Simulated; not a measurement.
# InPH4O6: the cost of one run

Program: an electronic-structure code. Level of theory: DFT, PBE, plane-wave PAW, default files, scalar-relativistic, as far as a step names no other. These are calculated values, not measurements.

1 further run of the same task is left out (set aside as unsound or not needed).

### Step 1. The starting structure

It takes space group P2_1/c (No. 14, monoclinic). The conventional cell has a = 5.451 Å, b = 10.223 Å, c = 10.300 Å, α = 90.00°, β = 120.44°, γ = 90.00°. In (site symmetry 1) has 6 O at 2.10 to 2.17 Å as nearest neighbours. H (site symmetry 1) is surrounded by 1 O at 0.81 Å. H (site symmetry 1) is surrounded by 1 O at 0.89 Å. H (site symmetry 1) is surrounded by 1 O at 0.87 Å. Around H (site symmetry 1) lie 1 O at 0.82 Å. P (site symmetry 1) has 4 O at 1.53 to 1.54 Å as nearest neighbours. O (site symmetry 1) has 1 P at 1.54 Å and 1 H at 1.85 Å and 1 In at 2.12 Å as nearest neighbours. O (site symmetry 1) has 1 P at 1.53 Å and 1 In at 2.10 Å as nearest neighbours. Only part of the 12 independent sites is listed.

Structure file:

```
In H P O
1.0
     5.45080    0.00000    0.00000
     0.00000   10.22290    0.00000
    -5.21827    0.00000    8.87996
In H P O
4 16 4 24
Direct
  0.89242 0.66994 0.30193
  0.10758 0.16994 0.19807
  0.10758 0.33006 0.69807
  0.89242 0.83006 0.80193
  0.16200 0.46700 0.28600
  0.83800 0.96700 0.21400
  0.83800 0.53300 0.71400
  0.16200 0.03300 0.78600
  0.36900 0.54000 0.30600
  0.63100 0.04000 0.19400
  0.63100 0.46000 0.69400
  0.36900 0.96000 0.80600
  0.65000 0.66800 0.99400
  0.35000 0.16800 0.50600
  0.35000 0.33200 0.00600
  0.65000 0.83200 0.49400
  0.45100 0.66000 0.02000
  0.54900 0.16000 0.48000
  0.54900 0.34000 0.98000
  0.45100 0.84000 0.52000
  0.27149 0.85008 0.18222
  0.72851 0.35008 0.31778
  0.72851 0.14992 0.81778
  0.27149 0.64992 0.68222
  0.08020 0.82780 0.25010
  0.91980 0.32780 0.24990
  0.91980 0.17220 0.74990
  0.08020 0.67220 0.75010
  0.14910 0.78080 0.02990
  0.85090 0.28080 0.47010
  0.85090 0.21920 0.97010
  0.14910 0.71920 0.52990
  0.56920 0.79490 0.28990
  0.43080 0.29490 0.21010
  0.43080 0.20510 0.71010
  0.56920 0.70510 0.78990
  0.29190 0.99860 0.16490
  0.70810 0.49860 0.33510
  0.70810 0.00140 0.83510
  0.29190 0.50140 0.66490
  0.19210 0.54490 0.28960
  0.80790 0.04490 0.21040
  0.80790 0.45510 0.71040
  0.19210 0.95510 0.78960
  0.61800 0.63540 0.06190
  0.38200 0.13540 0.43810
  0.38200 0.36460 0.93810
  0.61800 0.86460 0.56190
```

### Step 2. Single point at the given positions

The input, input.yaml:

```yaml
crystal:
  lattice:
    - [5.4508, 0.0, 0.0]
    - [0.0, 10.2229, 0.0]
    - [-5.2182701682, 0.0, 8.8799560178]
  atoms:
    - { symbol: In, position: [0.89242, 0.66994, 0.30193] }
    - { symbol: In, position: [0.10758, 0.16994, 0.19807] }
    - { symbol: In, position: [0.10758, 0.33006, 0.69807] }
    - { symbol: In, position: [0.89242, 0.83006, 0.80193] }
    - { symbol: H, position: [0.162, 0.467, 0.286] }
    - { symbol: H, position: [0.838, 0.967, 0.214] }
    - { symbol: H, position: [0.838, 0.533, 0.714] }
    - { symbol: H, position: [0.162, 0.033, 0.786] }
    - { symbol: H, position: [0.369, 0.54, 0.306] }
    - { symbol: H, position: [0.631, 0.04, 0.194] }
    - { symbol: H, position: [0.631, 0.46, 0.694] }
    - { symbol: H, position: [0.369, 0.96, 0.806] }
    - { symbol: H, position: [0.65, 0.668, 0.994] }
    - { symbol: H, position: [0.35, 0.168, 0.506] }
    - { symbol: H, position: [0.35, 0.332, 0.006] }
    - { symbol: H, position: [0.65, 0.832, 0.494] }
    - { symbol: H, position: [0.451, 0.66, 0.02] }
    - { symbol: H, position: [0.549, 0.16, 0.48] }
    - { symbol: H, position: [0.549, 0.34, 0.98] }
    - { symbol: H, position: [0.451, 0.84, 0.52] }
    - { symbol: P, position: [0.27149, 0.85008, 0.18222] }
    - { symbol: P, position: [0.72851, 0.35008, 0.31778] }
    - { symbol: P, position: [0.72851, 0.14992, 0.81778] }
    - { symbol: P, position: [0.27149, 0.64992, 0.68222] }
    - { symbol: O, position: [0.0802, 0.8278, 0.2501] }
    - { symbol: O, position: [0.9198, 0.3278, 0.2499] }
    - { symbol: O, position: [0.9198, 0.1722, 0.7499] }
    - { symbol: O, position: [0.0802, 0.6722, 0.7501] }
    - { symbol: O, position: [0.1491, 0.7808, 0.0299] }
    - { symbol: O, position: [0.8509, 0.2808, 0.4701] }
    - { symbol: O, position: [0.8509, 0.2192, 0.9701] }
    - { symbol: O, position: [0.1491, 0.7192, 0.5299] }
    - { symbol: O, position: [0.5692, 0.7949, 0.2899] }
    - { symbol: O, position: [0.4308, 0.2949, 0.2101] }
    - { symbol: O, position: [0.4308, 0.2051, 0.7101] }
    - { symbol: O, position: [0.5692, 0.7051, 0.7899] }
    - { symbol: O, position: [0.2919, 0.9986, 0.1649] }
    - { symbol: O, position: [0.7081, 0.4986, 0.3351] }
    - { symbol: O, position: [0.7081, 0.0014, 0.8351] }
    - { symbol: O, position: [0.2919, 0.5014, 0.6649] }
    - { symbol: O, position: [0.1921, 0.5449, 0.2896] }
    - { symbol: O, position: [0.8079, 0.0449, 0.2104] }
    - { symbol: O, position: [0.8079, 0.4551, 0.7104] }
    - { symbol: O, position: [0.1921, 0.9551, 0.7896] }
    - { symbol: O, position: [0.618, 0.6354, 0.0619] }
    - { symbol: O, position: [0.382, 0.1354, 0.4381] }
    - { symbol: O, position: [0.382, 0.3646, 0.9381] }
    - { symbol: O, position: [0.618, 0.8646, 0.5619] }
kpoints:
  mp_grid: { grid: [5, 3, 3] }
scf:
  occupations: { method: fermi_dirac, width: 0.02 }
hamiltonian:
  xc: pbe
  pseudopotentials: { kind: paw }
output:
  forces: true
  stress: true
  populations: true
  efg:
    quadrupole_moments_barn: { In: 0.772, H: 0.00285783, O: -0.02558 }
    contact_densities: true
```

Command:

```
> dft run input.yaml --threads 4 --pin off --max-ram 8192MiB --backend cpu --events-out ev --progress --plain --runs-dir out
```

Q: Estimate wall time and peak memory on 4 threads of Intel Xeon 6975P-C (Granite Rapids), shared host.

About 20 s, with a peak of 2.5 GiB.
